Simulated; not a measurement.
**TaBi: from a guess to a relaxed structure**

The task: take a trial cell of TaBi to zero force and stress.

Method: DFT PBE, scalar-relativistic, plane waves, PAW.

## 1. The structure to begin with

It takes space group P-6m2 (No. 187, hexagonal). The conventional cell has a = 3.498 Å, b = 3.498 Å, c = 5.045 Å, α = 90.00°, β = 90.00°, γ = 120.00°. Ta (site symmetry -6m2) is surrounded by 6 Bi at 3.23 Å and 6 Ta at 3.50 Å. Bi (site symmetry -6m2) has 6 Ta at 3.23 Å and 6 Bi at 3.50 Å in its first shell of neighbours.

Structure file:

```cif
data_structure
_symmetry_space_group_name_H-M 'P-6m2'
_symmetry_Int_Tables_number 187
_cell_length_a 3.4977
_cell_length_b 3.4977
_cell_length_c 5.0445
_cell_angle_alpha 90.000
_cell_angle_beta 90.000
_cell_angle_gamma 120.000
_cell_volume 53.45
loop_
_atom_site_label
_atom_site_type_symbol
_atom_site_symmetry_multiplicity
_atom_site_Wyckoff_symbol
_atom_site_fract_x
_atom_site_fract_y
_atom_site_fract_z
_atom_site_occupancy
Ta1 Ta 1 b 0.00000 0.00000 0.50000 1
Bi1 Bi 1 e 0.66667 0.33333 0.00000 1
```

A structure generator made this guess: close-packed layers stacked AB|A (P-6m2, No. 187). Lengths come from tabulated atomic sizes and are only a guess.

## 2. The guess as it stands, on a coarse mesh

Input file input.yaml:

```yaml
crystal:
  lattice:
    - [3.49771692, 0.0, 0.0]
    - [-1.74885846, 3.02911171, 0.0]
    - [0.0, 0.0, 5.04450266]
  atoms:
    - { symbol: Ta, position: [0.33333333, 0.66666667, 0.5] }
    - { symbol: Bi, position: [0.0, 0.0, 0.0] }
basis:
  ecutwfc: 420
kpoints:
  mp_grid: { grid: [6, 6, 4] }
hamiltonian:
  xc: pbe
scf:
  occupations: { method: gaussian, width: 0.1 }
  lower_state_search: "off"
output:
  forces: true
  stress: true
  eigenvalues: true
```

Run with:

```
dft run input.yaml --threads 1 --pin off --max-ram 2560MiB --backend cpu --events-out ev --progress --plain --runs-dir out
```

Log (excerpt; [...] marks lines left out):

```text
Warning: RAYON_NUM_THREADS=1 ignored (pool sized by the plan → 1); use --threads N
[...]
Pseudopotentials: kind: paw
Pseudopotential: Ta, paw, valence charge 13, recommended cutoff 420 eV (normal), Ta.paw
Pseudopotential: Bi, paw, valence charge 15, recommended cutoff 420 eV (normal), Bi.paw
Functional definition: PBE
[...]
Crystal: 2 atoms, lattice volume = 53.446 Å³
Basis set: ecut = 420 eV, 1043 PW (Γ), exchange–correlation on 48×48×72 points (8 copies of the dense FFT grid, shifted against one another)
Bands: 18, of which v1, the nominal top of the filled ones, is band 14 counted from 1 (13 counted from 0)
Symmetry: 12 space group operations
Space group: P-6m2 (ITA 187), of the structure as read, at distance tolerance 3.8e-5 Å
k-points: 21 of 144 (time reversal used)
[...]
SCF iter   1: F=—  HF=-22326.950965 eV  |F-HF|=—  |Δ(HF+E_count)|=         —  Δρ=6.01e-3  dr2=3.98e-2  ethr=1.77e-3  ⟨swp⟩=5.4  Hψ=1728  notcnv=0
[...]
SCF iter   6: F=-22326.940819 eV  HF=-22326.940819 eV  |F-HF|=1.35e-8  |Δ(HF+E_count)|=   2.79e-7  Δρ=9.89e-6  dr2=4.08e-8  ethr=3.57e-10  ⟨swp⟩=4.7  Hψ=1688  notcnv=0
[...]
SCF converged after 6 iterations
Free energy (F): -22326.940819 eV
[...]
E sigma→0 (E₀):  -22326.934095 eV
Entropy (-TS):   -0.013448 eV (-6.724 meV/atom)
Fermi energy:    13.387526 eV
[...]
--- Forces (eV/Å), atoms counted from 1 ---
  atom   1  Ta     0.00000000    -0.00000000     0.00000000
  atom   2  Bi     0.00000000    -0.00000000     0.00000000
[...]
--- Stress (GPa, compression-positive) ---
      -12.224013       0.000000       0.000000
        0.000000     -12.224013      -0.000000
        0.000000      -0.000000     -17.222143
  P = ⅓ Tr σ = -13.8901 GPa (-138.901 kbar)
--- Band table (eV; the first three rows and the last of 21) ---
  k-point 0: bands = ["-55.4591", "-21.9362", "-21.7650", "-21.7650", "-9.6419", "-9.6419", "-9.5937", "-9.5153", "-9.5153", "0.4161", "9.6053", "9.9951", "13.2329", "13.2329", "14.6632", "14.6632", "14.7574", "18.0976"]
[...]
```

Wall time 3.3 s (1 thread of Arm Neoverse N1, shared host); peak memory 0.31 GiB.

Read-out: pressure -13.9 GPa, largest force 0.00 eV/Å, gap on this mesh none (metal). A cheap, loose relaxation comes first.

## 3. A loose first relaxation

input.yaml: that of step 2 with these lines changed.

```diff
@@ -21 +21,6 @@
   eigenvalues: true
+relax:
+  adjacent_minimum: "off"
+  f_tol: 0.04
+  max_steps: 70
+  cell: { stress_tol: 0.4 }
```

Run with:

```
dft run input.yaml --threads 1 --pin off --max-ram 2560MiB --backend cpu --events-out ev --progress --plain --runs-dir out
```

Log:

```text
Warning: RAYON_NUM_THREADS=1 ignored (pool sized by the plan → 1); use --threads N
Engine: dft, aarch64-unknown-linux-gnu
[... 4 set-up lines as earlier in the session ...]
  parameter kappa = 0.804
  parameter beta = 0.06672455060314922
  exchange = pbe_x(kappa = kappa, mu = beta*pi^2/3)
  correlation = pbe_c(beta = beta)
Crystal: 2 atoms, lattice volume = 53.446 Å³
Basis set: ecut = 420 eV, 1043 PW (Γ), exchange–correlation on 48×48×72 points (8 copies of the dense FFT grid, shifted against one another)
Bands: 18, of which v1, the nominal top of the filled ones, is band 14 counted from 1 (13 counted from 0)
[... 2 set-up lines as earlier in the session ...]
k-points: 21 of 144 (time reversal used)
Non-local potential: Ta, projectors of the file, l = 0: 3, l = 1: 2, l = 2: 2, l = 3: 1
Non-local potential: Bi, projectors of the file, l = 0: 2, l = 1: 2, l = 2: 2, l = 3: 2
PAW form: soft (Blöchl's): semilocal exchange-correlation on the pseudo side does not see the compensation charge
PAW one-centre angular grid: Ta, 590 points (default); XC on 64 Gauss nodes
PAW one-centre angular grid: Bi, 590 points (default); XC on 64 Gauss nodes
Initial density: superposition of atomic densities (neutral atoms: chi_scale 0, normalization atom), corrected by the library's trained network
Initial wavefunctions: pseudopotential atomic-orbital guess
Functional: x = pbe(κ = 0.804, μ = 0.2195149727645171), c = pbe(β = 0.06672455060314922)
SCF iter   1: F=—  HF=-22326.950965 eV  |F-HF|=—  |Δ(HF+E_count)|=         —  Δρ=6.01e-3  dr2=3.98e-2  ethr=1.77e-3  ⟨swp⟩=5.4  Hψ=1728  notcnv=0
preconditioner: auto → Kerker (q_TF=auto, 2.450 Å⁻¹)  [metal: Δε(μ)=0.036 eV  Ē_g=5.780 eV  σ=0.100 eV  W_gap=0.20  n_scr=20 (ndim 8)  ℏωp=16.1 eV  f_vac=0.000  D(μ)=2.64/eV (n_scr^D=22)]
SCF iter   2: F=—  HF=-22326.945092 eV  |F-HF|=—  |Δ(HF+E_count)|=   5.87e-3  Δρ=3.53e-3  dr2=1.55e-2  ethr=1.42e-4  ⟨swp⟩=1.0  Hψ=546  notcnv=0
SCF iter   3: F=—  HF=-22326.940895 eV  |F-HF|=—  |Δ(HF+E_count)|=   4.20e-3  Δρ=6.58e-4  dr2=3.75e-4  ethr=5.54e-5  ⟨swp⟩=2.0  Hψ=444  notcnv=0
SCF iter   4: F=—  HF=-22326.940826 eV  |F-HF|=—  |Δ(HF+E_count)|=   6.95e-5  Δρ=1.62e-4  dr2=1.58e-5  ethr=1.34e-6  ⟨swp⟩=2.0  Hψ=468  notcnv=0
SCF iter   5: F=—  HF=-22326.940819 eV  |F-HF|=—  |Δ(HF+E_count)|=   7.03e-6  Δρ=4.98e-5  dr2=1.26e-6  ethr=5.65e-8  ⟨swp⟩=2.8  Hψ=670  notcnv=0
SCF iter   6: F=-22326.940819 eV  HF=-22326.940819 eV  |F-HF|=1.35e-8  |Δ(HF+E_count)|=   2.79e-7  Δρ=9.89e-6  dr2=4.08e-8  ethr=3.57e-10  ⟨swp⟩=4.7  Hψ=1688  notcnv=0
SCF 1 converged in 6 iterations: F = -22326.940819 eV  dr2 = 4.08e-8
relax step   1: F+E_penalty+E_count = -22326.94081901 eV  Δ(F+E_penalty+E_count) = +0.000e0 eV  max|allowed force component| = 6.014e-17 eV/Å  Δτ_max = 0.0000 Å  P = -13.890 GPa  Ω = 53.446 Å³  (6 SCF iters, dr2 threshold 1.00e-7 eV, accepted)
Crystal: 2 atoms, lattice volume = 47.499 Å³
Basis set: ecut = 420 eV, 917 PW (Γ), exchange–correlation on 48×48×72 points (8 copies of the dense FFT grid, shifted against one another)
Initial density: handed on by an earlier stage of this run
Initial wavefunctions: those handed on with the density
iter 1 solved again at ethr=4.60e-4 eV; its pass at ethr=3.10e-3 eV (dr2=1.29e-1 eV) is discarded
SCF iter   1: F=—  HF=-22327.379427 eV  |F-HF|=—  |Δ(HF+E_count)|=         —  Δρ=8.26e-3  dr2=1.27e-1  ethr=4.60e-4  ⟨swp⟩=1.0  Hψ=2174  notcnv=0
preconditioner: auto → none  [metal: Δε(μ)=0.030 eV  Ē_g=15.501 eV  σ=0.100 eV  W_gap=0.17  n_scr=8 (ndim 8)  ℏωp=24.1 eV  f_vac=0.000  D(μ)=2.95/eV (n_scr^D=22)]
SCF iter   2: F=—  HF=-22327.354410 eV  |F-HF|=—  |Δ(HF+E_count)|=   2.50e-2  Δρ=2.12e-3  dr2=2.39e-3  ethr=4.55e-4  ⟨swp⟩=2.0  Hψ=548  notcnv=0
SCF iter   3: F=—  HF=-22327.353877 eV  |F-HF|=—  |Δ(HF+E_count)|=   5.33e-4  Δρ=8.10e-4  dr2=2.53e-4  ethr=8.53e-6  ⟨swp⟩=2.1  Hψ=508  notcnv=0
SCF iter   4: F=—  HF=-22327.353874 eV  |F-HF|=—  |Δ(HF+E_count)|=   3.50e-6  Δρ=2.48e-4  dr2=1.25e-5  ethr=9.04e-7  ⟨swp⟩=2.0  Hψ=440  notcnv=0
SCF iter   5: F=—  HF=-22327.353865 eV  |F-HF|=—  |Δ(HF+E_count)|=   9.25e-6  Δρ=2.27e-5  dr2=1.57e-7  ethr=4.46e-8  ⟨swp⟩=2.2  Hψ=543  notcnv=0
SCF iter   6: F=-22327.353865 eV  HF=-22327.353865 eV  |F-HF|=2.22e-9  |Δ(HF+E_count)|=   1.38e-7  Δρ=4.86e-6  dr2=4.81e-9  ethr=5.60e-10  ⟨swp⟩=3.5  Hψ=1637  notcnv=0
the search or the solves at the SCF's close seem to have found levels that the self-consistency loop had missed (the run counts 2). By its estimate they hold under 1e-12 electrons; where the run keeps them, the occupations were computed again with them
SCF 2 converged in 6 iterations: F = -22327.353865 eV  dr2 = 4.81e-9
relax step   2: F+E_penalty+E_count = -22327.35386473 eV  Δ(F+E_penalty+E_count) = -4.130e-1 eV  max|allowed force component| = 5.089e-17 eV/Å  Δτ_max = 0.0000 Å  P = -6.323 GPa  Ω = 47.499 Å³  energy of the carried Pulay correction = +1.436e-3 eV  (6 SCF iters, dr2 threshold 2.00e-7 eV, accepted)
Crystal: 2 atoms, lattice volume = 44.125 Å³
Basis set: ecut = 420 eV, 891 PW (Γ), exchange–correlation on 48×48×72 points (8 copies of the dense FFT grid, shifted against one another)
iter 1 solved again at ethr=1.39e-4 eV; its pass at ethr=3.10e-3 eV (dr2=3.90e-2 eV) is discarded
SCF iter   1: F=—  HF=-22327.458868 eV  |F-HF|=—  |Δ(HF+E_count)|=         —  Δρ=6.15e-3  dr2=3.86e-2  ethr=1.39e-4  ⟨swp⟩=1.2  Hψ=2198  notcnv=0
preconditioner: auto → none  [metal: Δε(μ)=0.056 eV  Ē_g=15.963 eV  σ=0.100 eV  W_gap=0.31  n_scr=8 (ndim 8)  ℏωp=25.0 eV  f_vac=0.000  D(μ)=2.99/eV (n_scr^D=22)]
SCF iter   2: F=—  HF=-22327.450847 eV  |F-HF|=—  |Δ(HF+E_count)|=   8.02e-3  Δρ=1.98e-3  dr2=1.41e-3  ethr=1.38e-4  ⟨swp⟩=2.0  Hψ=452  notcnv=0
SCF iter   3: F=—  HF=-22327.450660 eV  |F-HF|=—  |Δ(HF+E_count)|=   1.88e-4  Δρ=8.44e-4  dr2=1.81e-4  ethr=5.03e-6  ⟨swp⟩=2.0  Hψ=455  notcnv=0
SCF iter   4: F=—  HF=-22327.450641 eV  |F-HF|=—  |Δ(HF+E_count)|=   1.87e-5  Δρ=1.85e-4  dr2=1.06e-5  ethr=6.48e-7  ⟨swp⟩=2.3  Hψ=508  notcnv=0
iter 5 did not close the SCF: its close was put off for the readings that it lacked (scf_convergence_deferred on its scf_iter line)
SCF iter   5: F=-22327.450642 eV  HF=-22327.450642 eV  |F-HF|=6.93e-9  |Δ(HF+E_count)|=   1.28e-6  Δρ=2.26e-5  dr2=1.58e-7  ethr=3.80e-8  ⟨swp⟩=2.1  Hψ=468  notcnv=0
SCF iter   6: F=-22327.450642 eV  HF=-22327.450642 eV  |F-HF|=2.66e-10  |Δ(HF+E_count)|=   6.02e-8  Δρ=4.50e-6  dr2=4.03e-9  ethr=5.66e-10  ⟨swp⟩=3.3  Hψ=1622  notcnv=0
SCF 3 converged in 6 iterations: F = -22327.450642 eV  dr2 = 4.03e-9
relax step   3: F+E_penalty+E_count = -22327.45064239 eV  Δ(F+E_penalty+E_count) = -9.678e-2 eV  max|allowed force component| = 4.626e-17 eV/Å  Δτ_max = 0.0000 Å  P = +1.559 GPa  Ω = 44.125 Å³  energy of the carried Pulay correction = +2.329e-3 eV  (6 SCF iters, dr2 threshold 2.00e-7 eV, accepted)
[... from here on, the SCF cycles and remarks between the steps are left out ...]
relax step   4: F+E_penalty+E_count = -22327.46395051 eV  Δ(F+E_penalty+E_count) = -1.331e-2 eV  max|allowed force component| = 4.626e-17 eV/Å  Δτ_max = 0.0000 Å  P = +0.503 GPa  Ω = 44.573 Å³  energy of the carried Pulay correction = +2.207e-3 eV  (6 SCF iters, dr2 threshold 2.00e-7 eV, accepted)
relax step   5: F+E_penalty+E_count = -22327.49531502 eV  Δ(F+E_penalty+E_count) = -3.136e-2 eV  max|allowed force component| = 6.939e-18 eV/Å  Δτ_max = 0.0000 Å  P = +0.774 GPa  Ω = 44.535 Å³  energy of the carried Pulay correction = +2.218e-3 eV  (6 SCF iters, dr2 threshold 2.00e-7 eV, accepted)
relax step   6: F+E_penalty+E_count = -22327.55568975 eV  Δ(F+E_penalty+E_count) = -6.037e-2 eV  max|allowed force component| = 6.014e-17 eV/Å  Δτ_max = 0.0000 Å  P = +1.671 GPa  Ω = 44.565 Å³  energy of the carried Pulay correction = +2.211e-3 eV  (6 SCF iters, dr2 threshold 2.00e-7 eV, accepted)
relax step   7: F+E_penalty+E_count = -22327.57400045 eV  Δ(F+E_penalty+E_count) = -1.831e-2 eV  max|allowed force component| = 1.850e-17 eV/Å  Δτ_max = 0.0000 Å  P = +0.283 GPa  Ω = 45.366 Å³  energy of the carried Pulay correction = +1.996e-3 eV  (6 SCF iters, dr2 threshold 2.00e-7 eV, accepted)
relax step   8: F+E_penalty+E_count = -22327.60449874 eV  Δ(F+E_penalty+E_count) = -3.050e-2 eV  max|allowed force component| = 1.388e-17 eV/Å  Δτ_max = 0.0000 Å  P = +0.666 GPa  Ω = 45.592 Å³  energy of the carried Pulay correction = +1.936e-3 eV  (6 SCF iters, dr2 threshold 2.00e-7 eV, accepted)
relax step   9: F+E_penalty+E_count = -22327.59041326 eV  Δ(F+E_penalty+E_count) = +1.409e-2 eV  max|allowed force component| = 9.252e-18 eV/Å  Δτ_max = 0.0000 Å  P = +1.068 GPa  Ω = 46.345 Å³  energy of the carried Pulay correction = +1.738e-3 eV  (6 SCF iters, dr2 threshold 2.00e-7 eV, rejected (line search))
relax step  10: F+E_penalty+E_count = -22327.61459892 eV  Δ(F+E_penalty+E_count) = -1.010e-2 eV  max|allowed force component| = 1.619e-17 eV/Å  Δτ_max = 0.0000 Å  P = -0.271 GPa  Ω = 46.262 Å³  energy of the carried Pulay correction = +1.760e-3 eV  (6 SCF iters, accepted)
relax step  11: F+E_penalty+E_count = -22327.61476228 eV  Δ(F+E_penalty+E_count) = -1.634e-4 eV  max|allowed force component| = 5.782e-18 eV/Å  Δτ_max = 0.0000 Å  P = +0.025 GPa  Ω = 46.178 Å³  energy of the carried Pulay correction = +1.782e-3 eV  (6 SCF iters, dr2 threshold 2.00e-7 eV, accepted)
Basis set: ecut = 420 eV, 889 PW (Γ), exchange–correlation on 50×50×54 points (8 copies of the dense FFT grid, shifted against one another)
Initial wavefunctions: pseudopotential atomic-orbital guess (no wavefunctions were taken with the density)
iter 1 solved again at ethr=4.69e-8 eV; its pass at ethr=3.10e-3 eV (dr2=1.31e-5 eV) is discarded
SCF iter   1: F=—  HF=-22327.614129 eV  |F-HF|=—  |Δ(HF+E_count)|=         —  Δρ=5.54e-4  dr2=4.49e-6  ethr=4.69e-8  ⟨swp⟩=3.8  Hψ=2874  notcnv=0
preconditioner: auto → none  [insulator: Δε(μ)=0.361 eV  Ē_g=15.860 eV  σ=0.100 eV  W_gap=0.86  n_scr=8 (ndim 8)  ℏωp=24.4 eV  f_vac=0.000  D(μ)=0.38/eV (n_scr^D=0)  ε∞_Penn≈3.4]
SCF iter   2: F=—  HF=-22327.614555 eV  |F-HF|=—  |Δ(HF+E_count)|=   4.26e-4  Δρ=2.77e-4  dr2=1.06e-6  ethr=1.60e-8  ⟨swp⟩=2.0  Hψ=459  notcnv=0
SCF iter   3: F=—  HF=-22327.614689 eV  |F-HF|=—  |Δ(HF+E_count)|=   1.33e-4  Δρ=1.44e-5  dr2=2.47e-8  ethr=3.77e-9  ⟨swp⟩=2.1  Hψ=458  notcnv=0
iter 4 did not close the SCF: its close was put off for the readings that it lacked (scf_convergence_deferred on its scf_iter line)
SCF iter   4: F=-22327.614689 eV  HF=-22327.614689 eV  |F-HF|=3.07e-9  |Δ(HF+E_count)|=   3.07e-7  Δρ=1.78e-6  dr2=3.66e-10  ethr=8.84e-11  ⟨swp⟩=2.0  Hψ=589  notcnv=0
iter 5 did not close the SCF: its close was put off for the readings that it lacked (scf_convergence_deferred on its scf_iter line)
SCF iter   5: F=-22327.614689 eV  HF=-22327.614689 eV  |F-HF|=5.09e-11  |Δ(HF+E_count)|=   3.27e-9  Δρ=3.10e-7  dr2=2.84e-11  ethr=1.31e-12  ⟨swp⟩=2.0  Hψ=524  notcnv=0
SCF iter   6: F=-22327.614689 eV  HF=-22327.614689 eV  |F-HF|=1.09e-11  |Δ(HF+E_count)|=  6.18e-11  Δρ=6.98e-8  dr2=1.12e-12  ethr=1.00e-12  ⟨swp⟩=2.9  Hψ=1166  notcnv=0
SCF 12 converged in 6 iterations: F = -22327.614689 eV  dr2 = 1.12e-12
relax step  12: F+E_penalty+E_count = -22327.61468899 eV  Δ(F+E_penalty+E_count) = +7.329e-5 eV  max|allowed force component| = 2.313e-17 eV/Å  Δτ_max = 0.0000 Å  P = +0.028 GPa  Ω = 46.178 Å³  stress off target by 3.11e-2 GPa  SCF on the basis re-selected at this cell (its energy is not comparable with the rows above)  (6 SCF iters)
basis re-selected at this cell: Δ(F+E_penalty+E_count) = +7.329e-5 eV, ΔP = +0.003 GPa vs the last step (what re-selecting the basis moved, of the pressure what is left beyond the Pulay correction that the steps carried, after the strain that the cell walked since its last selection, with what the two solves' SCF thresholds leave and, on support functions, any second-order correction that the steps lacked; it is no measure of the basis error at this ecutwfc). The dense FFT grid was sized anew with the basis: this SCF ran on 25×25×27 points, the steps before it on 24×24×36, so part of this shift can come from that change (see relax.cell in the input reference). This SCF's stress stands 3.11e-2 GPa from its target on what of the cell is left free (relax.cell.stress_tol is 4.00e-1 GPa) and its largest allowed force component is 2.31e-17 eV/Å (relax.f_tol is 4.00e-2 eV/Å): within both
SCF converged after 6 iterations
Free energy (F): -22327.614689 eV
Harris-Foulkes:  -22327.614689 eV  (|F-HF|=1.09e-11)
Internal energy: -22327.612781 eV  (E = F + TS)
E sigma→0 (E₀):  -22327.613735 eV
Entropy (-TS):   -0.001908 eV (-0.954 meV/atom)
Fermi energy:    15.683796 eV
--- Per-component energies (eV) ---
  E_band       = -179.710971
  E_kinetic    = 670.082791
  E_local      = -1949.262713  (includes V_loc(G=0)·N_el)
  E_nonlocal   = 573.347288
  E_hartree    = 636.923064
  E_xc         = -368.388288
  E_vxc        = -347.013159  (∫ρ·V_xc dr)
  E_paw        = -19061.428227  (= ΣΔE_a)
  E_vpaw       = -400.711046  (= ΣTr[D̂ρ^β])
  E_aug_tail   = -0.000288  (compensation charges beyond the density's cutoff)
  E_ewald      = -2828.886408
  E_smearing   = -0.001908  (= −TS)
  E_closure    = 0.000000  (closes the sum)
  Σ components = -22327.614689   (vs F -22327.614689, Δ=0.00e0)
--- Forces (eV/Å), atoms counted from 1 ---
  atom   1  Ta    -0.00000000    -0.00000000     0.00000000
  atom   2  Bi     0.00000000     0.00000000     0.00000000
  max |Σ_I F_I| component: 4.86e-17 eV/Å
--- Stress (GPa, compression-positive) ---
        0.031106       0.000000       0.000000
       -0.000000       0.031106      -0.000000
        0.000000      -0.000000       0.022641
  P = ⅓ Tr σ = 0.0283 GPa (0.283 kbar)
--- Band table (eV; the first three rows and the last of 21) ---
  k-point 0: bands = ["-52.8900", "-19.4663", "-19.2990", "-19.2990", "-7.0432", "-7.0021", "-7.0021", "-6.9999", "-6.9999", "2.3979", "13.3016", "14.2495", "14.2495", "14.7446", "16.5425", "16.5425", "18.6380", "20.4657"]
  k-point 1: bands = ["-52.8897", "-19.4875", "-19.2983", "-19.2983", "-7.0150", "-7.0150", "-7.0126", "-6.9953", "-6.9953", "2.9756", "10.6741", "14.5912", "14.5912", "15.5023", "16.0355", "16.0355", "20.5360", "20.5360"]
  k-point 2: bands = ["-52.8893", "-19.5087", "-19.2976", "-19.2976", "-7.0164", "-7.0164", "-7.0022", "-7.0022", "-6.9819", "3.7930", "8.7016", "15.0647", "15.0647", "15.5788", "15.5788", "16.3362", "20.0457", "20.0457"]
  k-point 20: bands = ["-52.8863", "-19.4891", "-19.3601", "-19.3593", "-7.0453", "-7.0118", "-6.9556", "-6.9508", "-6.9227", "5.0820", "11.0186", "11.5843", "12.7869", "14.8973", "16.7829", "17.4445", "18.2502", "19.5074"]
--- Relaxed structure (11 steps of the walk, 10 accepted, 1 SCFs on fresh bases) ---
  F+E_penalty+E_count = -22327.61468899 eV   max|allowed force component| = 2.313e-17 eV/Å   (the final SCF, on the basis selected at the relaxed cell)
  cell:  # Å, volume = 46.1777 Å³
    - [3.684808455547805, 1.0385666458715308e-17, 1.0874386906998114e-17]
    - [-1.8424042277739026, 3.191137730584102, -5.437193453499051e-18]
    - [1.5683337135187527e-17, 9.693516840099719e-33, 3.9270964953591894]
  atoms:
    - { symbol: Ta, position: [0.33333333333333326, 0.6666666666666665, 0.5] }
    - { symbol: Bi, position: [-1.8503717008154228e-17, 1.8503717008154225e-17, -2.366289425477289e-34] }
```

Run time: 46 s. Hardware: 1 thread of Arm Neoverse N1, shared host; peak memory 0.32 GiB.

Step by step:

| step | E - E(step 1) (eV/cell) | largest force component (eV/Å) | pressure (GPa) | volume (Å³) |
| --- | --- | --- | --- | --- |
| 1 | 0.0000 | 0.0000 | -13.89 | 53.45 |
| 2 | -0.4130 | 0.0000 | -6.32 | 47.50 |
| 3 | -0.5098 | 0.0000 | 1.56 | 44.13 |
| 4 | -0.5231 | 0.0000 | 0.50 | 44.57 |
| 5 | -0.5545 | 0.0000 | 0.77 | 44.53 |
| 6 | -0.6149 | 0.0000 | 1.67 | 44.57 |
| 7 | -0.6332 | 0.0000 | 0.28 | 45.37 |
| 8 | -0.6637 | 0.0000 | 0.67 | 45.59 |
| 9 | -0.6496 | 0.0000 | 1.07 | 46.35 |
| 10 | -0.6738 | 0.0000 | -0.27 | 46.26 |
| 11 | -0.6739 | 0.0000 | 0.03 | 46.18 |
| 12 | -0.6739 | 0.0000 | 0.03 | 46.18 |

Step 1 is the start. Step 12 repeats the geometry before it on a plane-wave basis chosen anew for that cell, so its energy need not be comparable with the rows above. Step 9 was tried and not accepted.

|  | before | after | change |
| --- | --- | --- | --- |
| a (Å) | 3.498 | 3.685 | +5.3 % |
| b (Å) | 3.498 | 3.685 | +5.3 % |
| c (Å) | 5.045 | 3.927 | -22.2 % |
| volume (Å³/atom) | 26.72 | 23.09 | -13.6 % |
| shortest distance (Å) | 3.231 | 2.895 | -10.4 % |
| space group (0.01 Å) | P-6m2 | P-6m2 | same |

Forces and stress were held to the start's 12 operations: a distortion of lower symmetry was not tested.

(Part 1 of 2 ends here.)
